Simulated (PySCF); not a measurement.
# Mn···HS: magnetic exchange, part 2 of 2

PySCF 2.14.0. Atoms count from 0. Earlier steps stand in the parts before.

## (5) Magnetic exchange: wB97X/3-21G

The job: settings as JSON, then the geometry in Å.

```
{"job": {"kind": "bs", "xc": "wB97X", "grid": 1, "basis": "3-21G", "rks": false, "x2c": false}, "charge": 0, "high_spin_multiplicity": 7, "spin_sites": [[[0], 5], [[1, 2], 1]]}
Mn     0.443500     0.000000    -3.578700
S      0.443500     0.000000     1.789300
H     -0.887000    -0.000000     1.789300
```

With the program's defaults for keys left out, this is: wB97X/3-21G high-spin and broken-symmetry single points, gas phase.

Output:

```text
high-spin state, multiplicity 7
final grid: 16240 points
cycle   1  E = -1531.9975789321  dE =  7.599e+00  |g| = 1.779e+00  |ddm| = 8.414e+00
cycle   2  E = -1509.2166776267  dE =  2.278e+01  |g| = 5.677e+00  |ddm| = 8.400e+00
cycle   3  E = -1520.3910558152  dE = -1.117e+01  |g| = 5.306e+00  |ddm| = 1.834e+00
cycle   4  E = -1520.4218196274  dE = -3.076e-02  |g| = 5.300e+00  |ddm| = 1.908e-02
cycle   5  E = -1520.6038494988  dE = -1.820e-01  |g| = 5.269e+00  |ddm| = 1.809e-01
cycle   6  E = -1520.6022899262  dE =  1.560e-03  |g| = 5.269e+00  |ddm| = 2.047e-02
cycle   7  E = -1520.6016750923  dE =  6.148e-04  |g| = 5.270e+00  |ddm| = 4.964e-02
cycle   8  E = -1520.6368575551  dE = -3.518e-02  |g| = 5.263e+00  |ddm| = 8.938e-02
cycle   9  E = -1520.6159047371  dE =  2.095e-02  |g| = 5.270e+00  |ddm| = 7.888e-02
cycle  10  E = -1449.1661820936  dE =  7.145e+01  |g| = 5.313e+00  |ddm| = 2.153e+01
[... 15 cycles left out ...]
cycle  26  E = -1541.9765902372  dE =  1.870e-05  |g| = 1.275e-03  |ddm| = 1.138e-02
cycle  27  E = -1541.9765715719  dE =  1.867e-05  |g| = 9.451e-04  |ddm| = 1.545e-02
cycle  28  E = -1541.9765609601  dE =  1.061e-05  |g| = 6.353e-04  |ddm| = 1.356e-02
cycle  29  E = -1541.9765501574  dE =  1.080e-05  |g| = 4.657e-04  |ddm| = 1.956e-02
cycle  30  E = -1541.9765444680  dE =  5.689e-06  |g| = 4.658e-04  |ddm| = 1.176e-02
cycle  31  E = -1541.9765769989  dE = -3.253e-05  |g| = 1.099e-03  |ddm| = 5.120e-02
cycle  32  E = -1541.9765423769  dE =  3.462e-05  |g| = 5.284e-04  |ddm| = 5.548e-02
cycle  33  E = -1541.9765354229  dE =  6.954e-06  |g| = 6.779e-04  |ddm| = 1.282e-02
cycle  34  E = -1541.9765344333  dE =  9.896e-07  |g| = 6.975e-04  |ddm| = 1.666e-03
cycle  35  E = -1541.9765244060  dE =  1.003e-05  |g| = 9.152e-04  |ddm| = 1.456e-02
SCF not converged, last energy = -1541.9765244060
restart with level shift 0.3
final grid: 16240 points
cycle   1  E = -1541.9765257932  dE = -1.387e-06  |g| = 5.440e-04  |ddm| = 1.825e-03
cycle   2  E = -1541.9765266333  dE = -8.400e-07  |g| = 4.423e-04  |ddm| = 1.019e-03
cycle   3  E = -1541.9765274262  dE = -7.930e-07  |g| = 4.263e-04  |ddm| = 9.689e-04
cycle   4  E = -1541.9765286935  dE = -1.267e-06  |g| = 3.983e-04  |ddm| = 1.702e-03
cycle   5  E = -1541.9765297643  dE = -1.071e-06  |g| = 3.829e-04  |ddm| = 1.510e-03
cycle   6  E = -1541.9765322738  dE = -2.509e-06  |g| = 5.469e-04  |ddm| = 4.241e-03
cycle   7  E = -1541.9765338801  dE = -1.606e-06  |g| = 4.556e-04  |ddm| = 2.536e-03
cycle   8  E = -1541.9765356913  dE = -1.811e-06  |g| = 4.875e-04  |ddm| = 3.213e-03
cycle   9  E = -1541.9765379339  dE = -2.243e-06  |g| = 6.685e-04  |ddm| = 4.577e-03
cycle  10  E = -1541.9765396674  dE = -1.734e-06  |g| = 5.481e-04  |ddm| = 3.085e-03
...
cycle  60  E = -1541.9765372238  dE =  6.600e-07  |g| = 4.999e-04  |ddm| = 1.284e-03
cycle  61  E = -1541.9765362795  dE =  9.443e-07  |g| = 5.455e-04  |ddm| = 1.589e-03
cycle  62  E = -1541.9765400010  dE = -3.721e-06  |g| = 1.523e-03  |ddm| = 1.034e-02
cycle  63  E = -1541.9765432853  dE = -3.284e-06  |g| = 2.469e-03  |ddm| = 1.347e-02
cycle  64  E = -1541.9765477795  dE = -4.494e-06  |g| = 1.314e-03  |ddm| = 3.357e-03
cycle  65  E = -1541.9765496663  dE = -1.887e-06  |g| = 9.069e-04  |ddm| = 2.275e-03
cycle  66  E = -1541.9765521505  dE = -2.484e-06  |g| = 1.284e-03  |ddm| = 6.208e-03
cycle  67  E = -1541.9765459437  dE =  6.207e-06  |g| = 1.488e-03  |ddm| = 1.358e-02
cycle  68  E = -1541.9765414032  dE =  4.540e-06  |g| = 1.593e-03  |ddm| = 8.306e-03
cycle  69  E = -1541.9765435685  dE = -2.165e-06  |g| = 4.550e-04  |ddm| = 2.643e-03
cycle  70  E = -1541.9765442173  dE = -6.488e-07  |g| = 3.096e-04  |ddm| = 1.229e-03
SCF not converged, last energy = -1541.9765442173

broken-symmetry state, M_S = 2, start: spins of the second site flipped
final grid: 16240 points
cycle   1  E = -1541.9757662032  dE = -1.264e-02  |g| = 3.990e-02  |ddm| = 2.515e-01
cycle   2  E = -1541.9936641082  dE = -1.790e-02  |g| = 4.714e-02  |ddm| = 2.542e-01
cycle   3  E = -1541.9906513067  dE =  3.013e-03  |g| = 4.459e-02  |ddm| = 3.840e-02
cycle   4  E = -1541.9583530530  dE =  3.230e-02  |g| = 1.001e-01  |ddm| = 4.782e-01
cycle   5  E = -1541.9554764354  dE =  2.877e-03  |g| = 1.049e-01  |ddm| = 9.325e-02
cycle   6  E = -1541.9558070151  dE = -3.306e-04  |g| = 1.033e-01  |ddm| = 4.242e-03
cycle   7  E = -1541.9645600908  dE = -8.753e-03  |g| = 4.535e-02  |ddm| = 1.745e-01
cycle   8  E = -1541.9666132932  dE = -2.053e-03  |g| = 2.220e-02  |ddm| = 7.101e-02
cycle   9  E = -1541.9674122463  dE = -7.990e-04  |g| = 6.060e-03  |ddm| = 5.305e-02
cycle  10  E = -1541.9675220435  dE = -1.098e-04  |g| = 1.310e-03  |ddm| = 2.332e-02
cycle  11  E = -1541.9675350512  dE = -1.301e-05  |g| = 7.470e-04  |ddm| = 1.309e-02
cycle  12  E = -1541.9675363283  dE = -1.277e-06  |g| = 3.847e-04  |ddm| = 4.926e-03
cycle  13  E = -1541.9675365994  dE = -2.711e-07  |g| = 1.078e-04  |ddm| = 2.487e-03
cycle  14  E = -1541.9675366690  dE = -6.963e-08  |g| = 6.742e-05  |ddm| = 6.426e-04
cycle  15  E = -1541.9675367073  dE = -3.833e-08  |g| = 5.069e-05  |ddm| = 4.711e-04
cycle  16  E = -1541.9675367374  dE = -3.009e-08  |g| = 3.255e-05  |ddm| = 6.150e-04
cycle  17  E = -1541.9675367565  dE = -1.905e-08  |g| = 2.947e-05  |ddm| = 4.839e-04
cycle  18  E = -1541.9675367756  dE = -1.914e-08  |g| = 2.316e-05  |ddm| = 5.528e-04
cycle  19  E = -1541.9675368039  dE = -2.827e-08  |g| = 2.109e-05  |ddm| = 9.473e-04
cycle  20  E = -1541.9675368417  dE = -3.784e-08  |g| = 1.063e-05  |ddm| = 2.085e-03
cycle  21  E = -1541.9675368480  dE = -6.268e-09  |g| = 5.851e-06  |ddm| = 7.663e-04
converged SCF energy = -1541.9675368480

<S^2> high spin = 12.2794, broken symmetry = 7.3314
E(HS) - E(BS) = -1976.89 cm-1
J_noodleman = 395.38 cm-1
J_unprojected = 329.48 cm-1
J_yamaguchi = 399.53 cm-1
```

Wall time 6.4 s (1 thread of Arm Neoverse V1, shared host).

Diagnosis: the SCF of the high-spin state did not converge, so J is no result here.

## (6) Magnetic exchange: OPBE/def2-TZVPP, grid 0

The job: settings as JSON, then the geometry in Å.

```
{"job": {"kind": "bs", "xc": "OPBE", "grid": 0, "basis": "def2-TZVPP", "rks": false, "x2c": false}, "charge": 0, "high_spin_multiplicity": 7, "spin_sites": [[[0], 5], [[1, 2], 1]]}
Mn     0.443500     0.000000    -3.578700
S      0.443500     0.000000     1.789300
H     -0.887000    -0.000000     1.789300
```

Level: OPBE/def2-TZVPP high-spin and broken-symmetry single points, gas phase.

Output:

```text
high-spin state, multiplicity 7
final grid: 4672 points
cycle   1  E = -1538.1547923881  dE =  1.085e+01  |g| = 3.716e+00  |ddm| = 6.488e+00
cycle   2  E = -1505.0847869592  dE =  3.307e+01  |g| = 9.358e+00  |ddm| = 9.297e+00
cycle   3  E = -1525.2674891481  dE = -2.018e+01  |g| = 6.791e+00  |ddm| = 4.761e+00
cycle   4  E = -1531.6169837275  dE = -6.349e+00  |g| = 6.033e+00  |ddm| = 1.664e+00
cycle   5  E = -1532.3739634586  dE = -7.570e-01  |g| = 5.815e+00  |ddm| = 9.997e-01
cycle   6  E = -1532.8969280832  dE = -5.230e-01  |g| = 5.628e+00  |ddm| = 1.445e-01
cycle   7  E = -1539.6390621699  dE = -6.742e+00  |g| = 5.008e+00  |ddm| = 1.482e+00
cycle   8  E = -1540.4706233961  dE = -8.316e-01  |g| = 4.607e+00  |ddm| = 3.148e-01
cycle   9  E = -1545.4838645342  dE = -5.013e+00  |g| = 3.233e+00  |ddm| = 1.599e+00
cycle  10  E = -1526.9064990162  dE =  1.858e+01  |g| = 4.268e+00  |ddm| = 4.454e+00
[... 15 cycles left out ...]
cycle  26  E = -1549.8466966364  dE = -5.818e-02  |g| = 2.267e-01  |ddm| = 2.992e-01
cycle  27  E = -1549.7670096524  dE =  7.969e-02  |g| = 2.704e-01  |ddm| = 4.403e-01
cycle  28  E = -1549.7686804917  dE = -1.671e-03  |g| = 2.711e-01  |ddm| = 2.096e-02
cycle  29  E = -1549.7750671975  dE = -6.387e-03  |g| = 2.341e-01  |ddm| = 4.995e-02
cycle  30  E = -1549.8876383850  dE = -1.126e-01  |g| = 1.663e-01  |ddm| = 5.418e-01
cycle  31  E = -1548.9590265061  dE =  9.286e-01  |g| = 1.239e+00  |ddm| = 8.731e-01
cycle  32  E = -1548.9111836030  dE =  4.784e-02  |g| = 1.257e+00  |ddm| = 7.915e-01
cycle  33  E = -1548.8415173246  dE =  6.967e-02  |g| = 1.284e+00  |ddm| = 8.030e-01
cycle  34  E = -1548.8865091805  dE = -4.499e-02  |g| = 1.183e+00  |ddm| = 1.754e-01
cycle  35  E = -1547.7773263717  dE =  1.109e+00  |g| = 1.316e+00  |ddm| = 9.652e-01
SCF not converged, last energy = -1547.7773263717
restart with level shift 0.3
final grid: 4672 points
cycle   1  E = -1525.1640517189  dE =  2.261e+01  |g| = 4.491e+00  |ddm| = 3.890e+00
cycle   2  E = -1448.9049713695  dE =  7.626e+01  |g| = 1.202e+01  |ddm| = 9.180e+00
cycle   3  E = -1515.4808524970  dE = -6.658e+01  |g| = 7.845e+00  |ddm| = 6.064e+00
cycle   4  E = -1520.7350143700  dE = -5.254e+00  |g| = 6.762e+00  |ddm| = 1.674e+00
cycle   5  E = -1522.6533678476  dE = -1.918e+00  |g| = 6.370e+00  |ddm| = 7.979e-01
cycle   6  E = -1524.3225520622  dE = -1.669e+00  |g| = 5.914e+00  |ddm| = 5.036e-01
cycle   7  E = -1526.9035567313  dE = -2.581e+00  |g| = 3.549e+00  |ddm| = 4.987e+00
cycle   8  E = -1547.8569818095  dE = -2.095e+01  |g| = 2.470e+00  |ddm| = 3.463e+00
cycle   9  E = -1538.0424504940  dE =  9.815e+00  |g| = 3.470e+00  |ddm| = 2.134e+00
cycle  10  E = -1537.9385275420  dE =  1.039e-01  |g| = 3.438e+00  |ddm| = 3.197e-01
...
cycle  60  E = -1549.8209185799  dE =  2.670e-02  |g| = 3.227e-01  |ddm| = 9.313e-02
cycle  61  E = -1549.7980814008  dE =  2.284e-02  |g| = 3.468e-01  |ddm| = 7.460e-02
cycle  62  E = -1549.7753132261  dE =  2.277e-02  |g| = 3.734e-01  |ddm| = 6.767e-02
cycle  63  E = -1549.7662620465  dE =  9.051e-03  |g| = 3.720e-01  |ddm| = 4.712e-02
cycle  64  E = -1549.7717893254  dE = -5.527e-03  |g| = 3.428e-01  |ddm| = 4.799e-02
cycle  65  E = -1549.7799170022  dE = -8.128e-03  |g| = 3.159e-01  |ddm| = 4.684e-02
cycle  66  E = -1549.7927596866  dE = -1.284e-02  |g| = 2.817e-01  |ddm| = 6.014e-02
cycle  67  E = -1549.8426009084  dE = -4.984e-02  |g| = 1.597e-01  |ddm| = 2.076e-01
cycle  68  E = -1549.8822809584  dE = -3.968e-02  |g| = 6.333e-02  |ddm| = 2.040e-01
cycle  69  E = -1549.8944545846  dE = -1.217e-02  |g| = 4.593e-02  |ddm| = 1.329e-01
cycle  70  E = -1549.8949387011  dE = -4.841e-04  |g| = 7.135e-02  |ddm| = 8.810e-02
SCF not converged, last energy = -1549.8949387011

broken-symmetry state, M_S = 2, start: spins of the second site flipped
final grid: 4672 points
cycle   1  E = -1549.8787499119  dE = -3.025e-02  |g| = 1.974e-01  |ddm| = 8.567e-01
cycle   2  E = -1549.6113264260  dE =  2.674e-01  |g| = 7.396e-01  |ddm| = 1.324e+00
cycle   3  E = -1549.8858343208  dE = -2.745e-01  |g| = 9.254e-02  |ddm| = 1.347e+00
cycle   4  E = -1549.8900033723  dE = -4.169e-03  |g| = 7.891e-02  |ddm| = 2.035e-01
cycle   5  E = -1549.8908209886  dE = -8.176e-04  |g| = 2.443e-02  |ddm| = 1.081e-01
cycle   6  E = -1549.8306069592  dE =  6.021e-02  |g| = 1.960e-01  |ddm| = 7.306e-01
cycle   7  E = -1549.8892720721  dE = -5.867e-02  |g| = 4.062e-02  |ddm| = 4.714e-01
cycle   8  E = -1549.8914875116  dE = -2.215e-03  |g| = 1.622e-02  |ddm| = 8.818e-02
cycle   9  E = -1549.8919618677  dE = -4.744e-04  |g| = 7.826e-03  |ddm| = 1.020e-01
cycle  10  E = -1549.8920208433  dE = -5.898e-05  |g| = 4.569e-03  |ddm| = 3.549e-02
[... 15 cycles left out ...]
cycle  26  E = -1549.8921317405  dE = -3.111e-05  |g| = 2.464e-03  |ddm| = 5.194e-02
cycle  27  E = -1549.8921193510  dE =  1.239e-05  |g| = 4.944e-03  |ddm| = 2.854e-02
cycle  28  E = -1549.8921350960  dE = -1.575e-05  |g| = 1.483e-03  |ddm| = 3.748e-02
cycle  29  E = -1549.8921365204  dE = -1.424e-06  |g| = 1.305e-03  |ddm| = 5.979e-03
cycle  30  E = -1549.8921365410  dE = -2.062e-08  |g| = 1.297e-03  |ddm| = 2.043e-04
cycle  31  E = -1549.8921364436  dE =  9.736e-08  |g| = 1.359e-03  |ddm| = 4.515e-04
cycle  32  E = -1549.8921362012  dE =  2.424e-07  |g| = 1.127e-03  |ddm| = 2.437e-03
cycle  33  E = -1549.8921308531  dE =  5.348e-06  |g| = 1.226e-03  |ddm| = 2.939e-02
cycle  34  E = -1549.8921371712  dE = -6.318e-06  |g| = 4.261e-04  |ddm| = 3.184e-02
cycle  35  E = -1549.8921355261  dE =  1.645e-06  |g| = 2.755e-04  |ddm| = 8.815e-03
SCF not converged, last energy = -1549.8921355261
restart with level shift 0.3
final grid: 4672 points
cycle   1  E = -1549.8623953952  dE = -1.389e-02  |g| = 9.824e-02  |ddm| = 2.304e-01
cycle   2  E = -1549.8642808053  dE = -1.885e-03  |g| = 1.635e-01  |ddm| = 1.652e-01
cycle   3  E = -1549.8736181620  dE = -9.337e-03  |g| = 6.233e-02  |ddm| = 1.009e-01
cycle   4  E = -1549.8786552268  dE = -5.037e-03  |g| = 2.735e-02  |ddm| = 8.102e-02
cycle   5  E = -1549.8817441652  dE = -3.089e-03  |g| = 2.123e-02  |ddm| = 6.863e-02
cycle   6  E = -1549.8840850391  dE = -2.341e-03  |g| = 1.843e-02  |ddm| = 5.805e-02
cycle   7  E = -1549.8860109224  dE = -1.926e-03  |g| = 2.238e-02  |ddm| = 5.943e-02
cycle   8  E = -1549.8875408842  dE = -1.530e-03  |g| = 1.680e-02  |ddm| = 4.733e-02
cycle   9  E = -1549.8885039026  dE = -9.630e-04  |g| = 3.164e-02  |ddm| = 4.634e-02
cycle  10  E = -1549.8893551828  dE = -8.513e-04  |g| = 2.715e-02  |ddm| = 3.403e-02
...
cycle  60  E = -1549.8921378539  dE = -1.344e-06  |g| = 1.481e-03  |ddm| = 1.645e-03
cycle  61  E = -1549.8921388190  dE = -9.651e-07  |g| = 1.695e-03  |ddm| = 1.957e-03
cycle  62  E = -1549.8921400546  dE = -1.236e-06  |g| = 1.408e-03  |ddm| = 1.651e-03
cycle  63  E = -1549.8921410709  dE = -1.016e-06  |g| = 1.174e-03  |ddm| = 1.442e-03
cycle  64  E = -1549.8921418724  dE = -8.015e-07  |g| = 1.045e-03  |ddm| = 1.343e-03
cycle  65  E = -1549.8921425791  dE = -7.067e-07  |g| = 8.993e-04  |ddm| = 1.220e-03
cycle  66  E = -1549.8921431883  dE = -6.092e-07  |g| = 7.492e-04  |ddm| = 1.093e-03
cycle  67  E = -1549.8921437143  dE = -5.260e-07  |g| = 5.927e-04  |ddm| = 9.693e-04
cycle  68  E = -1549.8921441541  dE = -4.398e-07  |g| = 4.418e-04  |ddm| = 8.587e-04
cycle  69  E = -1549.8921445169  dE = -3.628e-07  |g| = 4.055e-04  |ddm| = 8.207e-04
cycle  70  E = -1549.8921448447  dE = -3.278e-07  |g| = 3.185e-04  |ddm| = 7.156e-04
SCF not converged, last energy = -1549.8921448447

<S^2> high spin = 12.0103, broken symmetry = 7.0155
E(HS) - E(BS) = -613.18 cm-1
J_noodleman = 122.64 cm-1
J_unprojected = 102.20 cm-1
J_yamaguchi = 122.76 cm-1
```

Run time: 38 s. Hardware: 1 thread of Arm Neoverse V1, shared host.

Diagnosis: the SCF of the high-spin and the broken-symmetry state did not converge, so J is no result here.

## (7) What came out

The summary covers parts 1 to 2.

| quantity | value |
| --- | --- |
| J (CASSCF) (step 2, CASSCF and SC-NEVPT2/def2-TZVP (6,6)) | 2 cm⁻¹ |
| J (NEVPT2) (step 2, CASSCF and SC-NEVPT2/def2-TZVP (6,6)) | 3 cm⁻¹ |
| low less high spin (NEVPT2) (step 2, CASSCF and SC-NEVPT2/def2-TZVP (6,6)) | 0.1 kcal/mol |
| runs | 4 failed, 0 ended on unsound input |

J = 3 cm⁻¹ at CASSCF and SC-NEVPT2/def2-TZVP (6,6) (H = −2J S1·S2), so the coupling is ferromagnetic.
